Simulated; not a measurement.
# GaH4NO: molecular dynamics, part 2 of 2

Purpose: to follow the molecule's vibrations and see whether its bonds hold. The start is relaxed first. Runs: 150 steps of 0.5 fs under a Nosé-Hoover thermostat at 300 K; 150 steps of 1 fs at constant energy (fourth-order Milne integrator), with velocities drawn for 500 K.

RKS PBE0-D4/def2-mTZVP. The steps go on from the part before.

### 9 What the atoms did

One step in 8; energies are changes from step 0:

```
time (fs)  T (K)  potential energy change (meV/atom)  total energy change (meV/atom)
      0.0    500                                 0.0                            0.00
      8.0    316                                17.0                           -0.07
     16.0    211                                26.6                           -0.11
     24.0    260                                22.3                            0.22
     32.0    229                                25.3                            0.27
     40.0    210                                27.5                            0.71
     48.0    302                                18.6                            0.33
     56.0    259                                21.6                           -0.63
     64.0    286                                19.3                           -0.46
     72.0    313                                17.3                            0.13
     80.0    161                                31.2                           -0.15
     88.0     80                                39.1                            0.31
     96.0    225                                26.7                            1.28
    104.0    304                                19.1                            0.99
    112.0    206                                26.4                           -0.81
    120.0    257                                20.9                           -1.57
    128.0    269                                21.1                           -0.14
    136.0    187                                28.4                           -0.53
    144.0    226                                25.1                           -0.12
    150.0    331                                14.9                           -0.73
```

time (fs), T (K) and a bar:
```
      0.0        500 ##############################
      7.0        205 ###
     13.0        221 #####
     20.0        207 ###
     26.0        288 ###########
     33.0        238 ######
     39.0        169 
     46.0        240 ######
     52.0        339 ###############
     59.0        284 ##########
     65.0        311 #############
     72.0        313 #############
     78.0        253 ########
     85.0        193 ##
     91.0        301 ############
     98.0        243 #######
    104.0        304 ############
    111.0        177 #
    117.0        340 ###############
    124.0        341 ################
    130.0        212 ####
    137.0        205 ###
    143.0        298 ############
    150.0        331 ###############
```

Maxima of the velocity power spectrum (cm⁻¹, relative height; resolution about 440 cm⁻¹): 280 (72), 670 (100), 1670 (26), 2000 (64), 3720 (76).

### 10 Positions and forces

Extended XYZ, with forces in eV/Å:

```xyz
7
time_fs=19.0 T=261 dE=0.1581
Ga    0.002   -0.161    0.100   -1.266   -0.499   -0.392
N    -0.018   -0.022    1.905    1.354   -0.161   -0.069
H    -0.770    0.417    2.376   -0.535    0.359    0.613
H     0.890    0.104    2.381   -0.955    0.014   -0.344
O     1.651   -0.331   -0.498    0.889   -0.993   -1.960
H     1.718   -0.794   -1.384   -0.090    0.966    1.611
H    -1.273   -0.445   -0.866    0.604    0.313    0.540
7
time_fs=38.0 T=133 dE=0.2365
Ga   -0.020   -0.165    0.099    0.338   -0.211   -0.594
N    -0.011   -0.027    1.938    2.156   -0.439   -1.162
H    -0.750    0.454    2.374   -0.770    0.705    0.805
H     0.935    0.226    2.295   -1.326   -0.194   -0.092
O     1.735   -0.334   -0.515   -1.158   -0.519   -0.607
H     1.835   -0.785   -1.389   -0.237    0.654    1.068
H    -1.381   -0.218   -0.832    0.997    0.004    0.581
7
time_fs=56.0 T=259 dE=0.1515
Ga    0.000   -0.175    0.097   -1.794    0.414   -0.111
N     0.010    0.011    1.897    1.601   -0.526   -0.864
H    -0.805    0.297    2.349   -1.113    0.526    1.197
H     0.892    0.129    2.405   -0.812   -0.007   -0.181
O     1.634   -0.340   -0.470    1.371   -0.287   -0.972
H     1.743   -0.467   -1.422    0.030    0.036    0.297
H    -1.297   -0.077   -0.890    0.716   -0.156    0.634
7
time_fs=75.0 T=303 dE=0.1297
Ga   -0.008   -0.172    0.104    0.306   -0.144   -0.318
N    -0.021    0.068    1.899    2.482   -0.090   -0.820
H    -0.806   -0.006    2.475   -1.100   -0.169    1.058
H     0.893   -0.092    2.362   -1.226    0.224   -0.171
O     1.696   -0.378   -0.515   -0.879   -0.220    2.324
H     1.784   -0.185   -1.417    0.247    0.336   -2.128
H    -1.281   -0.213   -0.813    0.170    0.063    0.055
7
time_fs=94.0 T=245 dE=0.1588
Ga   -0.006   -0.173    0.104    1.758   -0.008    0.698
N    -0.033    0.104    1.933    1.722   -0.079   -0.724
H    -0.840   -0.284    2.350   -0.854   -0.333    0.848
H     0.823   -0.137    2.472   -1.034    0.239   -0.602
O     1.697   -0.383   -0.542   -0.838    0.031    1.458
H     1.819   -0.215   -1.461    0.049    0.124   -1.108
H    -1.215   -0.195   -0.783   -0.804    0.025   -0.570
7
time_fs=112.0 T=206 dE=0.1845
Ga    0.021   -0.175    0.109   -0.845    0.207    1.020
N    -0.067    0.074    1.889    2.544    0.119    0.037
H    -0.824   -0.115    2.469   -1.615   -0.278    0.882
H     0.803   -0.066    2.425   -0.680    0.162   -0.438
O     1.619   -0.353   -0.528    1.538   -0.221   -0.595
H     1.622   -0.456   -1.483    0.173    0.013   -0.066
H    -1.175   -0.072   -0.763   -1.115   -0.003   -0.841
7
time_fs=131.0 T=233 dE=0.1728
Ga   -0.002   -0.168    0.117    2.142   -0.120   -0.011
N    -0.058    0.017    1.916    0.947   -0.096    0.286
H    -0.893    0.302    2.366   -0.921    0.203    0.296
H     0.701    0.061    2.599   -0.144   -0.099   -0.741
O     1.715   -0.348   -0.587   -1.035   -0.553   -1.066
H     1.740   -0.682   -1.532   -0.185    0.677    1.749
H    -1.201   -0.179   -0.785   -0.804   -0.011   -0.514
7
time_fs=150.0 T=331 dE=0.1045
Ga    0.019   -0.165    0.107   -1.050   -0.077    0.380
N    -0.086   -0.024    1.933    0.827    0.391    0.230
H    -0.774    0.551    2.390   -0.571   -0.042   -0.196
H     0.783    0.206    2.413    0.031   -0.299   -0.213
O     1.648   -0.342   -0.554    0.529   -0.525   -1.421
H     1.661   -0.662   -1.491    0.022    0.473    1.240
H    -1.305   -0.326   -0.730    0.211    0.080   -0.021
```

Reading of run 2. The temperature starts at 500 K and averages 254 K in the second half, where it ranges from 80 to 386 K. About half is expected from a start at a minimum: kinetic energy passes into potential energy until both shares match. The total energy strays from its start by at most 1.81 meV/atom, 7.6 % of the mean kinetic energy, which is poor: the step of 1 fs is too long for the fastest motion. The bonding pattern survives the run.

### 11 Summary of results

What follows sums up all 2 parts.

| quantity | value |
| --- | --- |
| relaxation of the start | 9 moves, 0.580 eV lower |
| run 1: length | 150 steps of 0.5 fs |
| run 1: temperature, first and last step | 300 and 156 K |
| run 1: temperature, second half | mean 147 K, from 56 to 253 K |
| run 1: potential energy, second half | +15 meV/atom from this run's first step |
| run 1: largest change of the conserved energy | 0.42 meV/atom |
| run 1: bonds formed or broken | 0 |
| run 2: length | 150 steps of 1 fs |
| run 2: temperature, first and last step | 500 and 331 K |
| run 2: temperature, second half | mean 254 K, from 80 to 386 K |
| run 2: potential energy, second half | +23 meV/atom from this run's first step |
| run 2: largest change of the total energy | 1.81 meV/atom |
| run 2: bonds formed or broken | 0 |

What this shows: Mean temperatures of the second halves: 147 K, 254 K. No bond formed or broke in any run. 150 fs on 7 atoms is far too short and small for converged averages. The nuclei move classically, without zero-point motion, which matters most for hydrogen.

Wall-clock times with 7 atoms in the input: PBE0-D4/def2-mTZVP relaxation, 36 s; PBE0-D4/def2-mTZVP dynamics (2 runs), 8.3 to 8.4 min each. They ran on one thread of Arm Neoverse V2. Launch command: `dft run input.yaml --threads 1 --pin off --max-ram 2048MiB --backend cpu --events-out ev --progress --plain --runs-dir out`. The times give a sense of scale, and aren't a controlled comparison. The hosts were shared, so the times are rough. The program was a development build.
